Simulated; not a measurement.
# Cr2Hg: one candidate structure, part 2 of 2

Where does Cr2Hg go from the start given, cubic Laves (C15) type (Fd-3m, No. 227)?

DFT PBE, scalar-relativistic, plane waves, PAW.

## Step 4: Full relaxation

input.yaml reads:

```yaml
crystal:
  lattice:
    - [0.0, 3.527427621, 3.527427621]
    - [3.527427621, 0.0, 3.527427621]
    - [3.527427621, 3.527427621, 0.0]
  atoms:
    - { symbol: Cr, position: [0.125, 0.125, 0.125], spin: 0.32 }
    - { symbol: Cr, position: [0.625, 0.125, 0.125], spin: 0.32 }
    - { symbol: Cr, position: [0.125, 0.125, 0.625], spin: 0.32 }
    - { symbol: Cr, position: [0.125, 0.625, 0.125], spin: 0.32 }
    - { symbol: Hg, position: [0.5, 0.5, 0.5] }
    - { symbol: Hg, position: [0.75, 0.75, 0.75] }
basis:
  ecutwfc: 420
kpoints:
  mp_grid: { grid: [10, 10, 10] }
hamiltonian:
  xc: pbe
scf:
  occupations: { method: gaussian, width: 0.1 }
output:
  forces: true
  stress: true
  eigenvalues: true
  populations: true
magnetization:
  spin_polarized: true
relax:
  adjacent_minimum: "off"
  f_tol: 0.01
  max_steps: 80
  cell: { stress_tol: 0.05 }
```

On the command line:

```bash
$ dft run input.yaml --threads 1 --pin off --max-ram 2560MiB --backend cpu --events-out ev --progress --plain --runs-dir out
```

The program printed, cut to the lines that bear on the results:

```text
Warning: RAYON_NUM_THREADS=1 ignored (pool sized by the plan → 1); use --threads N
[...]
Pseudopotentials: kind: paw
Pseudopotential: Cr, paw, valence charge 14, recommended cutoff 420 eV (normal), Cr.paw
Pseudopotential: Hg, paw, valence charge 20, recommended cutoff 420 eV (normal), Hg.paw
Functional definition: PBE
[...]
Crystal: 6 atoms, lattice volume = 87.782 Å³
Basis set: ecut = 420 eV, 1687 PW (Γ), exchange–correlation on 72×72×72 points (8 copies of the dense FFT grid, shifted against one another)
Bands: 59, of which v1, the nominal top of the filled ones, is band 48 counted from 1 (47 counted from 0)
Symmetry: 48 space group operations
Space group: Fd-3m (ITA 227), of the structure as read, at distance tolerance 4.4e-5 Å
Magnetic group: BNS 227.128 (UNI 1630), of the structure as read, at distance tolerance 4.4e-5 Å
k-points: 47 of 1000
[...]
Starting moments: Σ|m| = 1.28 μB on 4 of 6 sites
[...]
WARN: the starting moments were not kept: the SCF closed with an absolute magnetisation of 2.0e-6 μB, where they sum to 1.28 μB in size (4 sites). That is at most 0.1 of that sum. Measured as dr2_m measures the in/out step, that magnetisation stands 2.9e-13 eV from none, at or under the [...]
  P = ⅓ Tr σ = -0.0011 GPa (-0.011 kbar)
--- Band table (eV; the first three rows and the last of 94) ---
[...]
--- Relaxed structure (3 steps of the walk, 3 accepted, 1 SCFs on fresh bases) ---
  F+E_penalty+E_count = -41133.97564581 eV   max|allowed force component| = 2.853e-17 eV/Å   (the final SCF, on the basis selected at the relaxed cell)
  cell:  # Å, volume = 87.5591 Å³
    - [-3.8215290246716924e-35, 3.524442904523408, 3.524442904523408]
    - [3.524442904523408, -6.369215041119487e-35, 3.524442904523408]
    - [3.524442904523408, 3.524442904523408, -5.09537203289559e-35]
  atoms:
    - { symbol: Cr, position: [0.125, 0.125, 0.125] }
    - { symbol: Cr, position: [0.625, 0.125, 0.125] }
    - { symbol: Cr, position: [0.125, 0.125, 0.625] }
    - { symbol: Cr, position: [0.125, 0.625, 0.125] }
    - { symbol: Hg, position: [0.5, 0.5, 0.5] }
    - { symbol: Hg, position: [0.7499999999999999, 0.7499999999999999, 0.7499999999999999] }
--- Löwdin populations: 6 sites ---
  site symbol       q [e]    m [muB]
     0     Cr     14.2620     0.0000
     1     Cr     14.2620     0.0000
     2     Cr     14.2620     0.0000
     3     Cr     14.2620     0.0000
     4     Hg     18.9789     0.0000
     5     Hg     18.9789     0.0000
  spilling = 0.010359 (of n_electrons = 96.000000)
```

Wall time 4.4 min (1 thread of Arm Neoverse N1, shared host); peak memory 0.63 GiB.

Relaxation path:

```csv
step,E - E(step 1) (eV/cell),largest force component (eV/Å),pressure (GPa),volume (Å³)
1,0.0000,0.0000,-0.42,87.78
2,-0.0004,0.0000,0.10,87.50
3,-0.0004,0.0000,0.00,87.56
4,-0.0003,0.0000,0.00,87.56
```

Step 1 is the start. Step 4 repeats the geometry before it on a plane-wave basis chosen anew for that cell, so its energy need not be comparable with the rows above.

Lengths and angles in the start's conventional setting:

|  | before | after | change |
| --- | --- | --- | --- |
| a (Å) | 7.055 | 7.049 | -0.1 % |
| b (Å) | 7.055 | 7.049 | -0.1 % |
| c (Å) | 7.055 | 7.049 | -0.1 % |
| volume (Å³/atom) | 14.63 | 14.59 | -0.3 % |
| shortest distance (Å) | 2.494 | 2.492 | -0.1 % |
| space group (0.01 Å) | Fd-3m | Fd-3m | same |

Forces and stress were held to the start's 48 operations: a distortion of lower symmetry was not tested.

Site by site:

| atom | Löwdin electrons |
| --- | --- |
| Cr1 | 14.26 |
| Cr2 | 14.26 |
| Cr3 | 14.26 |
| Cr4 | 14.26 |
| Hg5 | 18.98 |
| Hg6 | 18.98 |

The Löwdin counts miss 0.99 of the 96 electrons, which the atomic orbitals do not span, so they are no charges.

## Step 5: Results

The summary covers parts 1 to 2. Changes of volume or cell count from the first structure of part 1.

Formation energies count from the elements, computed with the same settings in runs not shown here.

```
                          quantity                                                                      value
               cell (conventional)  a = 7.049 Å, b = 7.049 Å, c = 7.049 Å, α = 90.00°, β = 90.00°, γ = 90.00°
                       space group                                                            Fd-3m (No. 227)
                            volume                                                              14.59 Å³/atom
                   gap on the mesh                                                               none (metal)
formation energy from the elements                                                             +0.654 eV/atom
```

In words: The space group stayed Fd-3m, and from the first guess the volume went from 16.31 to 14.59 Å³/atom. The formation energy of +0.65 eV/atom is positive, so the elements lie lower than this structure; another structure of the compound can lie lower. Spin-orbit coupling is left out for Hg.
